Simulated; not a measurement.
Consider an atomisation energy of AlH8NSi2, SMILES [AlH2][N]([SiH3])[SiH3] (Python API).

`tae.py`
```python
# -*- coding: utf-8 -*-
from collections import Counter

import dft


def energy(molecule, charge=0, unpaired=0):
    calc = (
        molecule.calculation()
        .basis(gaussian="def2-SVP")
        .functional("b3lyp")
    )
    if charge:
        calc = calc.charge(charge)
    if unpaired:
        calc = calc.spin("collinear", total=unpaired)
    return calc.run(threads=1, backend="cpu").report["free_energy_ev"]

GEOMETRY = """
Al   -1.02540    1.47800   -0.28640
N     0.46960    0.52300    0.22590
Si   -0.07500   -0.63700    1.47350
Si    1.09160   -0.41030   -1.19770
H    -1.61180    1.43380   -1.81700
H    -1.83920    2.44010    0.77330
H     1.13290   -1.45930    1.90030
H    -1.06810   -1.49750    0.96430
H    -0.53630    0.11050    2.70410
H     1.41300    0.49570   -2.25260
H    -0.07430   -1.29910   -1.64740
H     2.19990   -1.23320   -0.80620
"""


def main():
    alh8nsi2 = dft.Crystal.molecule()
    for line in GEOMETRY.strip().splitlines():
        symbol, *xyz = line.split()
        alh8nsi2 = alh8nsi2.atom(symbol, [float(v) for v in xyz])

    unpaired = {"Al": 1, "N": 3, "Si": 2, "H": 1}
    counts = Counter(site.symbol for site in alh8nsi2.cartesian_sites)
    atom_energy = {s: energy(dft.Crystal.molecule().atom(s, (0, 0, 0)), 0, unpaired[s]) for s in counts}
    whole = energy(alh8nsi2, 0, 0)
    for s, e in atom_energy.items():
        print(f"{s:2s} x{counts[s]}  {e:14.5f} eV")
    print(f"AlH8NSi2: {whole:.5f} eV")
    split = sum(counts[s] * e for s, e in atom_energy.items()) - whole
    print(f"atomisation energy (no zero-point term): {96.485332 * split:.1f} kJ/mol, {split / sum(counts.values()):.3f} eV an atom")


if __name__ == "__main__":
    main()
```

What does it cost to take this molecule apart into atoms?

3468.0 kJ/mol from the electronic energies, without the zero-point term.

What the script printed:

Running `python tae.py` prints:
```text
Al x1     -6593.36168 eV
N  x1     -1484.04864 eV
Si x2     -7872.08217 eV
H  x8       -13.63995 eV
AlH8NSi2: -23966.63784 eV
atomisation energy (no zero-point term): 3468.0 kJ/mol, 2.995 eV an atom
```

Reading the output:
- Total energies depend on the basis set; only differences at equal settings carry meaning.
- The geometry is a force-field or estimated start, not a minimum of this method, and the basis set is short of its limit. All parts are taken at fixed geometry, without zero-point energy.
- b3lyp holds the VWN-RPA fit, as in Gaussian; the form of ORCA and Turbomole is b3lyp5.
- Wall time of the script: 5.4 s on 1 thread of Arm Neoverse V2, on a shared host, peak memory 0.28 GiB.
